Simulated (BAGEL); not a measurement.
# HF/STO-3G (density fitting with qzvpp-jkfit) run of BF3H3N (SMILES [NH3+][B-](F)(F)F)

Aim: the energy change on altering one bond length of BF3H3N at HF/STO-3G (density fitting with qzvpp-jkfit), from 2 runs. 

Program for the calculation: BAGEL 1.2.2.

## Step 1: The molecule

BF3H3N: 8 atoms, total charge 0, spin state singlet. SMILES: `[NH3+][B-](F)(F)F`. The coordinates come from a PBE0-D4/def2-TZVP relaxation.

Bond lengths: N1–B2 1.674 Å, B2–F3 1.368 Å, B2–F4 1.368 Å, B2–F5 1.368 Å, N1–H6 1.015 Å, N1–H7 1.015 Å, N1–H8 1.015 Å. Some angles: N1–B2–F3 104.1°, N1–B2–F4 104.1°, N1–B2–F5 104.1°, F3–B2–F4 114.2°, F3–B2–F5 114.2°, F4–B2–F5 114.2°, B2–N1–H6 110.1°, B2–N1–H7 110.1°, B2–N1–H8 110.1°, H6–N1–H7 108.9°.

## Step 2: A single-point energy at HF/STO-3G (density fitting with qzvpp-jkfit)

Contents of hf.json:

```json
{ "bagel": [

{
  "title": "molecule",
  "basis": "sto-3g",
  "df_basis": "qzvpp-jkfit",
  "angstrom": true,
  "geometry": [
    { "atom": "N", "xyz": [      -0.501800,      -0.052400,       0.645700 ] },
    { "atom": "B", "xyz": [       0.531500,       0.038700,      -0.668100 ] },
    { "atom": "F", "xyz": [       1.521100,      -0.860400,      -0.378100 ] },
    { "atom": "F", "xyz": [      -0.251400,      -0.312100,      -1.733900 ] },
    { "atom": "F", "xyz": [       0.943600,       1.343300,      -0.679400 ] },
    { "atom": "H", "xyz": [      -1.280300,       0.587300,       0.522000 ] },
    { "atom": "H", "xyz": [      -0.006300,       0.194600,       1.496700 ] },
    { "atom": "H", "xyz": [      -0.864300,      -0.996100,       0.739300 ] }
  ]
},

{ "title": "hf", "charge": 0 },

{ "title": "print", "file": "orbitals.molden", "orbitals": true }

]}
```

Launch:

```bash
BAGEL_NUM_THREADS=1 BAGEL hf.json > hf.out
```

Standard output:

```text
* using 1 threads per process

  ===============================================================
  ===============================================================

  *** Geometry ***

  { "atom" : "N", "xyz" : [     -0.948265,     -0.099022,      1.220196 ] },
  { "atom" : "B", "xyz" : [      1.004389,      0.073132,     -1.262526 ] },
  { "atom" : "F", "xyz" : [      2.874462,     -1.625920,     -0.714505 ] },
  { "atom" : "F", "xyz" : [     -0.475077,     -0.589784,     -3.276596 ] },
  { "atom" : "F", "xyz" : [      1.783146,      2.538469,     -1.283880 ] },
  { "atom" : "H", "xyz" : [     -2.419416,      1.109836,      0.986437 ] },
  { "atom" : "H", "xyz" : [     -0.011905,      0.367741,      2.828353 ] },
  { "atom" : "H", "xyz" : [     -1.633290,     -1.882356,      1.397075 ] },

  Number of auxiliary basis functions:      437

  Since a DF basis is specified, we compute 2- and 3-index integrals:
    o Being stored without compression. Storage requirement is 0.003 GB

  Number of basis functions:       28
  Number of electrons      :       42

    * METHOD: MOLECULE                             0.12

  *** RHF ***

  === Nuclear Repulsion ===
   191.4391230846

      * DIIS with orbital gradients will be used.

  === RHF iteration (sto-3g) ===
      0       -374.01430252          0.02142950           0.02
      1       -374.12887575          0.00463697           0.02
      2       -374.13414517          0.00116064           0.02
      3       -374.13470074          0.00026960           0.02
      4       -374.13472809          0.00005448           0.02
      5       -374.13472929          0.00000607           0.02
      6       -374.13472930          0.00000146           0.02
      7       -374.13472930          0.00000023           0.02
      8       -374.13472930          0.00000004           0.02
      9       -374.13472930          0.00000001           0.02
     10       -374.13472930          0.00000000           0.02
    * SCF iteration converged.

    * Permanent dipole moment:
           (    1.477431,     0.130442,    -1.878874) a.u.

    * METHOD: HF                                   0.24

    * METHOD: PRINT                                0.00

  ===============================================================
```

Wall time 0.54 s (1 thread of Arm Neoverse V2, shared host).

## Step 3: The distorted shape at the same level

Contents of input.json:

```json
{ "bagel": [

{
  "title": "molecule",
  "basis": "sto-3g",
  "df_basis": "qzvpp-jkfit",
  "angstrom": true,
  "geometry": [
    { "atom": "N", "xyz": [   -0.898177,   -0.249988,   -0.035060 ] },
    { "atom": "B", "xyz": [    0.135123,   -0.158888,   -1.348860 ] },
    { "atom": "F", "xyz": [    1.124723,   -1.057988,   -1.058860 ] },
    { "atom": "F", "xyz": [   -0.647777,   -0.509688,   -2.414660 ] },
    { "atom": "F", "xyz": [    0.547223,    1.145712,   -1.360160 ] },
    { "atom": "H", "xyz": [   -1.676677,    0.389712,   -0.158760 ] },
    { "atom": "H", "xyz": [   -0.006300,    0.194600,    1.496700 ] },
    { "atom": "H", "xyz": [   -1.260677,   -1.193688,    0.058540 ] }
  ]
},
{
  "title": "hf"
},
{
  "title": "print",
  "file": "orbitals.molden",
  "orbitals": true
}

]}
```

Launch:

```bash
BAGEL_NUM_THREADS=1 BAGEL input.json > input.out
```

Standard output:

```text
* using 1 threads per process

  ===============================================================
  ===============================================================

  *** Geometry ***

  { "atom" : "N", "xyz" : [     -1.697309,     -0.472409,     -0.066254 ] },
  { "atom" : "B", "xyz" : [      0.255345,     -0.300255,     -2.548976 ] },
  { "atom" : "F", "xyz" : [      2.125418,     -1.999308,     -2.000955 ] },
  { "atom" : "F", "xyz" : [     -1.224121,     -0.963171,     -4.563046 ] },
  { "atom" : "F", "xyz" : [      1.034102,      2.165082,     -2.570330 ] },
  { "atom" : "H", "xyz" : [     -3.168460,      0.736449,     -0.300013 ] },
  { "atom" : "H", "xyz" : [     -0.011905,      0.367741,      2.828353 ] },
  { "atom" : "H", "xyz" : [     -2.382334,     -2.255743,      0.110625 ] },

  Number of auxiliary basis functions:      437

  Since a DF basis is specified, we compute 2- and 3-index integrals:
    o Being stored without compression. Storage requirement is 0.003 GB

  Number of basis functions:       28
  Number of electrons      :       42

    * METHOD: MOLECULE                             0.13

  *** RHF ***

  === Nuclear Repulsion ===
   188.5942617645

      * DIIS with orbital gradients will be used.

  === RHF iteration (sto-3g) ===
      0       -373.80298035          0.02085016           0.02
      1       -373.91173193          0.00434434           0.02
      2       -373.91653241          0.00154169           0.02
      3       -373.91722364          0.00065848           0.02
      4       -373.91735391          0.00010628           0.02
      5       -373.91736071          0.00002949           0.02
      6       -373.91736133          0.00001442           0.02
      7       -373.91736151          0.00000260           0.02
      8       -373.91736152          0.00000051           0.02
      9       -373.91736152          0.00000022           0.02
     10       -373.91736152          0.00000007           0.02
     11       -373.91736152          0.00000001           0.02
     12       -373.91736152          0.00000000           0.02
    * SCF iteration converged.

    * Permanent dipole moment:
           (    1.306602,     0.046638,    -2.162243) a.u.

    * METHOD: HF                                   0.26

    * METHOD: PRINT                                0.00

  ===============================================================
```

Wall time 0.57 s (1 thread of Arm Neoverse V2, shared host).

## Step 4: What came out

At HF/STO-3G (density fitting with qzvpp-jkfit):

```
                                                         quantity          value
                                        first shape: total energy  -374.13473 Eh
                                       first shape: dipole moment         6.08 D
                                         first shape: HOMO energy       -9.75 eV
                                         first shape: LUMO energy       14.16 eV
                                       first shape: HOMO–LUMO gap       23.90 eV
                                    distorted shape: total energy  -373.91736 Eh
                                   distorted shape: dipole moment         6.42 D
                                     distorted shape: HOMO energy       -9.55 eV
                                     distorted shape: LUMO energy        2.17 eV
                                   distorted shape: HOMO–LUMO gap       11.72 eV
energy change with the N1–H7 bond stretched from 1.015 to 1.827 Å       5.915 eV
```

**Reading.** One bond (distorted shape) is far stretched, which a spin-restricted single reference describes badly; a broken-symmetry solution may lie lower. With the N1–H7 bond stretched from 1.015 to 1.827 Å the energy rises by 5.91 eV (571 kJ/mol). The first shape isn't relaxed at this level, so the change isn't measured from a minimum. A restricted reference can't describe the breaking bond well at this length.
